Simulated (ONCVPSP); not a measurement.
# Aluminium: generating and testing an ONCV potential

Do these settings give a usable potential? It is generated, then checked for transferability, scattering, ghosts and hardness.

The numbers are computed with ONCVPSP 4.0.1 (PBE, fully relativistic, spin-unpolarised reference atom).

**1. Starting point**

The settings as typed:

```json
{"element": "aluminium (Al, Z = 13)", "type": "optimised norm-conserving Vanderbilt (ONCV)", "frozen core": "[Ne]", "valence charge": "3", "reference configuration": "3s2 (charge +1)", "partial waves": "3s: rc 2.05 bohr, ncon 4, nbas 9, qcut 2.8 1/bohr, 2 projectors, debl 2.4 Ha; p scattering state at 0.19 Ha: rc 1.75 bohr, ncon 4, nbas 7, qcut 4.6 1/bohr, 2 projectors, debl 1.5 Ha; d scattering state at 0.04 Ha: rc 2.20 bohr, ncon 4, nbas 8, qcut 4.8 1/bohr, 3 projectors, debl 0.3 Ha", "local potential": "polynomial inside 1.70 bohr (lpopt 5, dvloc0 0 Ha)", "core correction": "Teter function, fcfact 5.75, rcfact 1"}
```

The nodes and maxima of the atom's own shells, from an earlier all-electron run, set the scale for the radii.

All-electron outer shells of the reference configuration (PBE, scalar-relativistic, ld1.x):

| shell | level (eV) | outermost node (bohr) | outermost maximum (bohr) |
| --- | --- | --- | --- |
| 2p | -77.99 | – | 0.43 |
| 3s | -14.81 | 0.80 | 2.01 |
| 3p | -9.05 | 0.81 | 2.39 |

**2. Generation**

Input file Al.dat:

```
# ATOM AND REFERENCE CONFIGURATION
# atsym  z   nc   nv     iexc    psfile
  Al 13.00    3    1        4      upf
#
#   n    l    f
    1    0    2.00
    2    0    2.00
    2    1    6.00
    3    0    2.00
#
# PSEUDOPOTENTIAL AND OPTIMIZATION
# lmax
    2
#
#   l,   rc,      ep,       ncon, nbas, qcut
    0    2.05    0.00    4    9    2.80
    1    1.75    0.19    4    7    4.60
    2    2.20    0.04    4    8    4.80
#
# LOCAL POTENTIAL
# lloc, lpopt,  rc(5),   dvloc0
    4    5    1.70    0.00
#
# VANDERBILT-KLEINMAN-BYLANDER PROJECTORs
# l, nproj, debl
    0    2    2.40
    1    2    1.50
    2    3    0.30
#
# MODEL CORE CHARGE
# icmod, fcfact, rcfact
    3    5.75    1.00
#
# LOG DERIVATIVE ANALYSIS
# epsh1, epsh2, depsh
   -2.00    5.00    0.02
#
# OUTPUT GRID
# rlmax, drl
    6.00    0.01
#
# TEST CONFIGURATIONS
# ncnf
    4
# nvcnf
#   n    l    f
    2
    3    0    2.00
    3    1    1.00
#
    1
    3    0    1.00
#
    2
    3    0    2.00
    3    1    0.50
#
    2
    3    0    1.00
    3    1    2.00
#
```

Command:

```console
oncvpspr.x < Al.dat > Al.out
```

Output in Al.out (without the consistency checks and plot data):

```text
ONCVPSP  (Optimized Norm-Conservinng Vanderbilt PSeudopotential)
relativistic version 4.0.1

#   n    l    f        energy (Ha)
    1    0    2.00    -5.5841861D+01
    2    0    2.00    -4.2810768D+00
    2    1    6.00    -2.8604109D+00    -2.8766502D+00
    3    0    2.00    -5.4425910D-01

Reference configufation results
  iterations    25
  all-electron total energy (Ha)   -2.42473187D+02

Begin loop to  construct optimized pseudo wave functions
and semi-local pseudopoentials for all angular momenta

   Wellstate for l =  0  n =  5 kap= -1
     eigenvalue =   1.8557
     asymptotic potential =   2.3557
     half-point radius =  3.7468

Calculating optimized projector #   1

 for l=   0

    Fraction of norm inside rc  0.398086
    Optimizing pswf for qcut=   2.81 a_B^-1,  ecut=   3.95 Ha
    Residual kinetic energy error=  3.51D-03 Ha

    Energy error per electron        Cutoff
         Ha          eV             Ha
         0.01000     0.27211        2.94
         0.00100     0.02721        9.23
         0.00010     0.00272       50.11
         0.00001     0.00027       58.64

Calculating optimized projector #   2

 for l=   0

    Fraction of norm inside rc  0.118170
    Optimizing pswf for qcut=   2.81 a_B^-1,  ecut=   3.95 Ha
    Residual kinetic energy error=  9.10D-02 Ha

    Energy error per electron        Cutoff
         Ha          eV             Ha
         0.01000     0.27211        7.22
         0.00100     0.02721       26.77
         0.00010     0.00272       66.20
         0.00001     0.00027       74.75

WARNING wellstate: moderately localized bound state found for n= 3 l=  1
WARNING scattering state with energy  0.05000000
WARNING will be used for the first projector

   Wellstate for l =  1  n =  4 kap= -2
     eigenvalue =   0.0500
     asymptotic potential =   0.5500
     half-point radius =  8.0644

   Wellstate for l =  1  n =  5 kap= -2
     eigenvalue =   1.5500
     asymptotic potential =   2.0500
     half-point radius =  4.2581

Calculating optimized projector #   1

 for l=   1

    Fraction of norm inside rc  0.079893
    Optimizing pswf for qcut=   4.59 a_B^-1,  ecut=  10.55 Ha
    Residual kinetic energy error=  7.57D-05 Ha

    Energy error per electron        Cutoff
         Ha          eV             Ha
         0.01000     0.27211        1.62
         0.00100     0.02721        2.58
         0.00010     0.00272        7.17
         0.00001     0.00027       43.39

Calculating optimized projector #   2

 for l=   1

    Fraction of norm inside rc  0.122586
    Optimizing pswf for qcut=   4.59 a_B^-1,  ecut=  10.55 Ha
    Residual kinetic energy error=  9.92D-03 Ha

    Energy error per electron        Cutoff
         Ha          eV             Ha
         0.01000     0.27211       10.27
         0.00100     0.02721       55.56
         0.00010     0.00272       67.37
         0.00001     0.00027       87.49

   Wellstate for l =  1  n =  3 kap=  1
     eigenvalue =   0.1900

   Wellstate for l =  1  n =  5 kap=  1
     eigenvalue =   1.1777

Calculating optimized projector #   1

 for l=   1

    Fraction of norm inside rc  0.151447
    Optimizing pswf for qcut=   4.59 a_B^-1,  ecut=  10.55 Ha
    Residual kinetic energy error=  4.02D-04 Ha

    Energy error per electron        Cutoff
         Ha          eV             Ha
         0.01000     0.27211        1.55
         0.00100     0.02721        2.78
         0.00010     0.00272       37.81
         0.00001     0.00027       48.84

Calculating optimized projector #   2

 for l=   1

    Fraction of norm inside rc  0.122713
    Optimizing pswf for qcut=   4.59 a_B^-1,  ecut=  10.55 Ha
    Residual kinetic energy error=  2.48D-02 Ha

    Energy error per electron        Cutoff
         Ha          eV             Ha
         0.01000     0.27211       18.67
         0.00100     0.02721       60.84
         0.00010     0.00272       70.36
         0.00001     0.00027       95.47

   Wellstate for l =  2  n =  3 kap= -3
     eigenvalue =   0.0400
     asymptotic potential =   0.5400
     half-point radius =  3.9628

   Wellstate for l =  2  n =  4 kap= -3
     eigenvalue =   0.3400
     asymptotic potential =   0.8400
     half-point radius =  6.3832

   Wellstate for l =  2  n =  5 kap= -3
     eigenvalue =   0.6400
     asymptotic potential =   1.1400
     half-point radius =  7.6099

Calculating optimized projector #   1

 for l=   2

    Fraction of norm inside rc  0.277070
    Optimizing pswf for qcut=   4.79 a_B^-1,  ecut=  11.49 Ha
    Residual kinetic energy error=  8.26D-05 Ha

    Energy error per electron        Cutoff
         Ha          eV             Ha
         0.01000     0.27211        5.17
         0.00100     0.02721        8.44
         0.00010     0.00272       11.53
         0.00001     0.00027       40.97

Calculating optimized projector #   2

 for l=   2

    Fraction of norm inside rc  0.205661
    Optimizing pswf for qcut=   4.79 a_B^-1,  ecut=  11.49 Ha
    Residual kinetic energy error=  1.30D-04 Ha

    Energy error per electron        Cutoff
         Ha          eV             Ha
         0.01000     0.27211        5.69
         0.00100     0.02721        9.04
         0.00010     0.00272       11.82
         0.00001     0.00027       21.10

Calculating optimized projector #   3

 for l=   2

    Fraction of norm inside rc  0.154316
    Optimizing pswf for qcut=   4.79 a_B^-1,  ecut=  11.49 Ha
    Residual kinetic energy error=  2.40D-04 Ha

    Energy error per electron        Cutoff
         Ha          eV             Ha
         0.01000     0.27211        6.26
         0.00100     0.02721        9.74
         0.00010     0.00272       12.44
         0.00001     0.00027       22.76

   Wellstate for l =  2  n =  3 kap=  2
     eigenvalue =   0.0400

   Wellstate for l =  2  n =  4 kap=  2
     eigenvalue =   0.3400

   Wellstate for l =  2  n =  5 kap=  2
     eigenvalue =   0.6400

Calculating optimized projector #   1

 for l=   2

    Fraction of norm inside rc  0.277139
    Optimizing pswf for qcut=   4.79 a_B^-1,  ecut=  11.49 Ha
    Residual kinetic energy error=  8.28D-05 Ha

    Energy error per electron        Cutoff
         Ha          eV             Ha
         0.01000     0.27211        5.17
         0.00100     0.02721        8.44
         0.00010     0.00272       11.53
         0.00001     0.00027       40.98

Calculating optimized projector #   2

 for l=   2

    Fraction of norm inside rc  0.205709
    Optimizing pswf for qcut=   4.79 a_B^-1,  ecut=  11.49 Ha
    Residual kinetic energy error=  1.30D-04 Ha

    Energy error per electron        Cutoff
         Ha          eV             Ha
         0.01000     0.27211        5.69
         0.00100     0.02721        9.05
         0.00010     0.00272       11.82
         0.00001     0.00027       21.14

Calculating optimized projector #   3

 for l=   2

    Fraction of norm inside rc  0.154344
    Optimizing pswf for qcut=   4.79 a_B^-1,  ecut=  11.49 Ha
    Residual kinetic energy error=  2.40D-04 Ha

    Energy error per electron        Cutoff
         Ha          eV             Ha
         0.01000     0.27211        6.26
         0.00100     0.02721        9.74
         0.00010     0.00272       12.44
         0.00001     0.00027       22.79

Construct Vanderbilt / Kleinmman-Bylander projectors

B matrix Hermiticity error, ll=  0  kap= -1
   1   2   -8.6441D-05

  Orthonormal projector coefficients  4.8963E+00  1.2480E+00

B matrix Hermiticity error, ll=  1  kap= -2
   1   2    3.1867D-05

  Orthonormal projector coefficients  1.6149E+01  9.5155E-01

B matrix Hermiticity error, ll=  1  kap=  1
   1   2   -5.1574D-05

  Orthonormal projector coefficients  2.8913E+01  8.3984E-01

B matrix Hermiticity error, ll=  2  kap= -3
   1   2    5.0096D-06
   1   3   -9.7971D-06
   2   3    4.8597D-06

  Orthonormal projector coefficients -3.8801E+01 -1.5141E+00 -4.6945E-01

B matrix Hermiticity error, ll=  2  kap=  2
   1   2    5.0112D-06
   1   3   -9.8004D-06
   2   3    4.8615D-06

  Orthonormal projector coefficients -3.8783E+01 -1.5150E+00 -4.6967E-01

 Orthonormal scalar projector coefficients, l =  1
  2.0389E+01  9.0457E-01  2.0939E-02  4.1739E-03

 Orthonormal spin-orbit projector coefficients, l =  1
 -8.5819E+00  1.9411E-01 -8.9804E-02  4.3099E-02

 Orthonormal scalar projector coefficients, l =  2
 -3.8794E+01 -1.5145E+00 -4.6954E-01 -2.2344E-06 -5.7924E-09 -4.3334E-10

 Orthonormal spin-orbit projector coefficients, l =  2
 -1.1969E-02  4.7669E-03  3.9044E-04  7.3520E-05 -3.4144E-05 -8.1979E-07

Model core correction analysis
  based on d2Exc/dn_idn_j

d2excae - all-electron derivatives

   -4.806416D-02

d2excps - pseudofunction derivatives with no core correction

   -5.236081D-02

rms 2nd derivative error    4.296648E-03

rmatch, rhocmatch    1.4285    0.2992

Teter function model core charge with specified parameters

d2excps - pseudofunction derivatives with core correction

   -5.156448D-02

rms 2nd derivative error    3.500316E-03

Pseudoatom total energy   -1.732819

Diagnostic tests using Vanderbilt-Kleinman-Bylander pseudopotentials
  relativistic with J = L +/- 1/2 projectors

   l  kap   rcore       rmatch      e in        delta e    norm test   slope test

   0  -1   2.0575555   2.1200274  -0.5442591  -0.0000012   1.0000162   1.0000436
   0  -1   2.0575555   2.1200274   1.8557409   0.0000120   1.0001678   1.0001678

   1  -2   1.7506772   1.8038316   0.0500000   0.0000053   1.0000810   1.0000810
   1   1   1.7506772   1.8038316  -0.3223089   0.0000045   1.0000728   1.0000728
   1  -2   1.7506772   1.8038316   1.5500000   0.0000064   1.0001347   1.0001347
   1   1   1.7506772   1.8038316   1.5489361   0.0000064   1.0001325   1.0001325

   2  -3   2.2106874   2.2778086   0.0400000   0.0000022   1.0000295   1.0000295
   2   2   2.2106874   2.2778086   0.0399618   0.0000033   1.0000301   1.0000301
   2  -3   2.2106874   2.2778086   0.3400000   0.0000025   1.0000416   1.0000416
   2   2   2.2106874   2.2778086   0.3399652   0.0000032   1.0000421   1.0000421
   2  -3   2.2106874   2.2778086   0.6400000   0.0000010   1.0000547   1.0000547
   2   2   2.2106874   2.2778086   0.6399652   0.0000015   1.0000550   1.0000550

Diagnostic tests using Vanderbilt-Kleinman-Bylander pseudopotentials
  relativistic with scalar and spin-orbit non-local projectors

   l  kap   rcore       rmatch      e in        delta e    norm test   slope test

   0  -1   2.0575555   2.1200274  -0.5442591  -0.0000012   1.0000162   1.0000436
   0  -1   2.0575555   2.1200274   1.8557409   0.0000120   1.0001678   1.0001678

   1  -2   1.7506772   1.8038316   0.0500000   0.0000015   1.0000848   1.0000848
   1   1   1.7506772   1.8038316  -0.3223089   0.0000026   1.0000748   1.0000748
   1  -2   1.7506772   1.8038316   1.5500000  -0.0000241   1.0001500   1.0001500
   1   1   1.7506772   1.8038316   1.5489361  -0.0000187   1.0001442   1.0001442

   2  -3   2.2106874   2.2778086   0.0400000   0.0000022   1.0000295   1.0000295
   2   2   2.2106874   2.2778086   0.0399618   0.0000033   1.0000300   1.0000300
   2  -3   2.2106874   2.2778086   0.3400000   0.0000025   1.0000416   1.0000416
   2   2   2.2106874   2.2778086   0.3399652   0.0000032   1.0000421   1.0000421
   2  -3   2.2106874   2.2778086   0.6400000   0.0000010   1.0000547   1.0000547
   2   2   2.2106874   2.2778086   0.6399652   0.0000015   1.0000550   1.0000550

Ghost test for J = L + 1/2

 Testing for bound ghosts
   n   l    E NL Schr. Eq   E Basis Diag.   E Cutoff

   1   0       -0.544260       -0.541914     81.98

   2   1       -0.332618       -0.301170     71.65

   3   2       -0.114616       -0.067806     90.28

 Testing for highly-localized positive-energy ghosts
       l    <radius>/rc     E Basis Diag.   E Cutoff

       0        0.787481        4.292091     81.98  WARNING - GHOST(+)

       1        0.977125       68.973999     71.65  WARNING - GHOST(+)

       2        0.425873        0.919539     90.28  WARNING - GHOST(+)

Ghost test for J = L - 1/2

 Testing for bound ghosts
   n   l    E NL Schr. Eq   E Basis Diag.   E Cutoff

   1   0       -0.544260       -0.541914     81.98

   2   1       -0.333283       -0.302083     71.65

   3   2       -0.114623       -0.067822     90.28

 Testing for highly-localized positive-energy ghosts
       l    <radius>/rc     E Basis Diag.   E Cutoff

       0        0.787481        4.292091     81.98  WARNING - GHOST(+)

       1        0.769307       38.146053     71.65  WARNING - GHOST(+)

       1        0.573001       74.971906     71.65  WARNING - GHOST(+)

       2        0.425877        0.931472     90.28  WARNING - GHOST(+)

Test configuration 0

   n   l kap    f        eae           eps        diff
   1   0  -1  2.0000  -55.84186053
   2   0  -1  2.0000   -4.28107682
   2   1  -2  4.0000   -2.86041091
   2   1   1  2.0000   -2.87665020
   3   0  -1  2.0000   -0.54425910   -0.54426034   -1.24E-06

    Total energies and differences
      AE_ref= -2.42473187E+02  AE_tst= -2.42473187E+02  dif=  0.00E+00
      PS_ref= -1.73281914E+00  PS_tst= -1.73281914E+00  dif= -5.77E-15
      PSP excitation error=  5.77E-15

Test configuration 1

   n   l kap    f        eae           eps        diff
   1   0  -1  2.0000  -55.52992096
   2   0  -1  2.0000   -3.97469007
   2   1  -2  4.0000   -2.55361134
   2   1   1  2.0000   -2.56982857
   3   0  -1  2.0000   -0.28490505   -0.28482841    7.66E-05
   3   1  -2  0.6667   -0.09946483   -0.09950561   -4.08E-05
   3   1   1  0.3333   -0.10006443   -0.09989413    1.70E-04

    Total energies and differences
      AE_ref= -2.42473187E+02  AE_tst= -2.42684909E+02  dif= -2.12E-01
      PS_ref= -1.73281914E+00  PS_tst= -1.94458046E+00  dif= -2.12E-01
      PSP excitation error=  3.94E-05

Test configuration 2

   n   l kap    f        eae           eps        diff
   1   0  -1  2.0000  -56.30713714
   2   0  -1  2.0000   -4.73181537
   2   1  -2  4.0000   -3.31128660
   2   1   1  2.0000   -3.32759812
   3   0  -1  1.0000   -0.87269481   -0.86968116    3.01E-03

    Total energies and differences
      AE_ref= -2.42473187E+02  AE_tst= -2.41766666E+02  dif=  7.07E-01
      PS_ref= -1.73281914E+00  PS_tst= -1.02706787E+00  dif=  7.06E-01
      PSP excitation error=  7.69E-04

Test configuration 3

   n   l kap    f        eae           eps        diff
   1   0  -1  2.0000  -55.67287569
   2   0  -1  2.0000   -4.11574607
   2   1  -2  4.0000   -2.69482857
   2   1   1  2.0000   -2.71105305
   3   0  -1  2.0000   -0.40768371   -0.40764224    4.15E-05
   3   1  -2  0.3333   -0.20926000   -0.20936606   -1.06E-04
   3   1   1  0.1667   -0.20999207   -0.20987482    1.17E-04

    Total energies and differences
      AE_ref= -2.42473187E+02  AE_tst= -2.42608264E+02  dif= -1.35E-01
      PS_ref= -1.73281914E+00  PS_tst= -1.86793855E+00  dif= -1.35E-01
      PSP excitation error=  4.17E-05

Test configuration 4

   n   l kap    f        eae           eps        diff
   1   0  -1  2.0000  -55.59874447
   2   0  -1  2.0000   -4.04153120
   2   1  -2  4.0000   -2.62003445
   2   1   1  2.0000   -2.63626803
   3   0  -1  1.0000   -0.31507348   -0.31501219    6.13E-05
   3   1  -2  1.3333   -0.12263162   -0.12261841    1.32E-05
   3   1   1  0.6667   -0.12329996   -0.12311134    1.89E-04

    Total energies and differences
      AE_ref= -2.42473187E+02  AE_tst= -2.42496049E+02  dif= -2.29E-02
      PS_ref= -1.73281914E+00  PS_tst= -1.75572922E+00  dif= -2.29E-02
      PSP excitation error=  4.81E-05
```

Wall time 7.9 s (1 thread, shared host).

The projector energies used in the p channel were 0.050, 1.550 Ha (j = l + 1/2); the program set a typed value aside.

Densities times 4π (e/bohr³); a dash where the program caps the true core:

```tsv
r (bohr)	pseudo valence	true core	model core
0.110	0.1297	–	1.689
0.330	0.1553	–	1.452
0.550	0.179	–	1.069
0.770	0.2079	–	0.6676
0.990	0.2487	–	0.3473
1.210	0.2776	1.012	0.1463
1.430	0.2969	0.2968	0.04739
1.650	0.3064	0.08868	0.01065
1.870	0.2798	0.02704	0.001265
2.090	0.2281	0.008379	1.48e-05
2.310	0.1753	0.002626	3.212e-05
2.530	0.1293	0.0008308	2.239e-05
2.750	0.09249	0.0002647	1.705e-06
```

**3. The configuration tests of the same run**

Energies count from the reference configuration 3s2; the error is all-electron less pseudo.

| valence configuration | charge | ΔE all-electron (eV) | error AE − PS (meV) |
| --- | --- | --- | --- |
| 3s2 3p1 | 0 | -5.761 | +1.1 |
| 3s1 | +2 | 19.225 | +21 |
| 3s2 3p0.5 | +0.5 | -3.676 | +1.1 |
| 3s1 3p2 | 0 | -0.622 | +1.3 |

**4. Does it scatter like the atom?**

Taken from the files of the generation run. The phase is arctan(r·R′/R) of the radial function R, unwrapped, with energies in Ha. A pole is an energy at which the radial function vanishes at the test radius. The pseudo phase is shifted by a multiple of π to meet the all-electron one at the reference energy. Levels narrower than the energy grid can be missing from the poles. The last column is the largest difference on the grid between −0.5 and +0.5 Ha.

| channel | radius (bohr) | reference (Ha) | poles AE | poles PS | window around the reference with phases within 0.05 rad (Ha) | largest difference near zero (rad) |
| --- | --- | --- | --- | --- | --- | --- |
| s | 2.08 | -0.54 | 0.95 | 0.95, 4.26 | below 2.8 | 0.001 |
| p3/2 | 1.77 | 0.05 | 2.52 | 2.49 | below 3.6 | 0.003 |
| p1/2 | 1.77 | 0.05 | 2.51 | 2.47 | below 3.4 | 0.002 |
| d5/2 | 2.24 | 0.04 | 1.30 | 1.30 | the whole range | 0.000 |
| d3/2 | 2.24 | 0.04 | 1.30 | 1.30 | the whole range | 0.000 |

Phases (rad) along the scan:

```tsv
E (Ha)	p3/2 AE	p3/2 PS	d3/2 AE	d3/2 PS
-1.98	1.155	1.119	1.267	1.267
-1.62	1.061	1.036	1.222	1.222
-1.26	0.924	0.906	1.153	1.153
-0.90	0.696	0.684	1.036	1.036
-0.54	0.286	0.280	0.794	0.794
-0.18	-0.316	-0.317	0.172	0.172
0.18	-0.818	-0.819	-0.781	-0.781
0.54	-1.106	-1.107	-1.239	-1.239
0.90	-1.271	-1.271	-1.438	-1.438
1.26	-1.375	-1.375	-1.559	-1.559
1.62	-1.448	-1.448	-1.664	-1.663
1.98	-1.503	-1.504	-1.795	-1.794
2.34	-1.550	-1.552	-2.067	-2.062
2.70	-1.591	-1.597	-3.090	-3.051
3.06	-1.631	-1.646	-4.162	-4.141
3.42	-1.674	-1.708	-4.435	-4.423
3.78	-1.722	-1.807	-4.546	-4.537
4.14	-1.784	-2.045	-4.610	-4.601
4.50	-1.874	-3.089	-4.654	-4.644
4.86	-2.024	-4.216	-4.690	-4.678
```

**5. Plane-wave cutoff and ghosts**

From the same output: the cutoffs (Ha) at which the residual kinetic energy of the hardest occupied pseudo-wave falls to 1 and 0.1 mHa per electron are 9.2 Ha and 50 Ha.


Cutoff (Ha) at which the first wave of each channel reaches a given error (Ha per electron):

```tsv
error	s	p	d
1.0e-02	2.9	1.6	5.2
3.2e-03	4.1	2.0	6.9
1.0e-03	9.2	2.6	8.4
3.2e-04	30.3	4.4	9.8
1.0e-04	50.1	7.2	11.5
3.2e-05	55.0	32.6	18.8
1.0e-05	58.6	43.4	41.0
```

**6. What came out**

| quantity | value |
| --- | --- |
| cutoffs for 1 and 0.1 mHa per electron, occupied waves | 9.2 Ha and 50 Ha |
| bound ghosts | none found |
| GHOST(+) flags | s at 117 eV, d5/2 at 25 eV, p1/2 at 1038 eV, d3/2 at 25 eV (2 near or above the test basis's cutoff) |
| largest test error (AE − PS) | +21 meV, for 3s1 |
| largest phase difference near zero energy, channels read | 0.003 rad |
| rms error of d²Exc/dn², without and with the model core | 4.30 and 3.50 mHa |
| projector energies reset by the program | p: 0.050, 1.550 Ha |

In words: The worst unpolarised test, 3s1, is off by 21 meV on 19.2 eV; by total energies transferability rates as good. By its cutoff, 9.2 Ha for the looser tolerance, it is soft on the atom at that tolerance. The tighter tolerance needs 50 Ha, and converged work needs a cutoff nearer that. No bound ghost shows below the valence levels. Near zero energy the phases of the channels with partial waves agree within 0.003 rad. The program also flags highly localised states, GHOST(+) (s, d5/2, p1/2, d3/2). These are tests on the free atom; a crystal test is still owed.
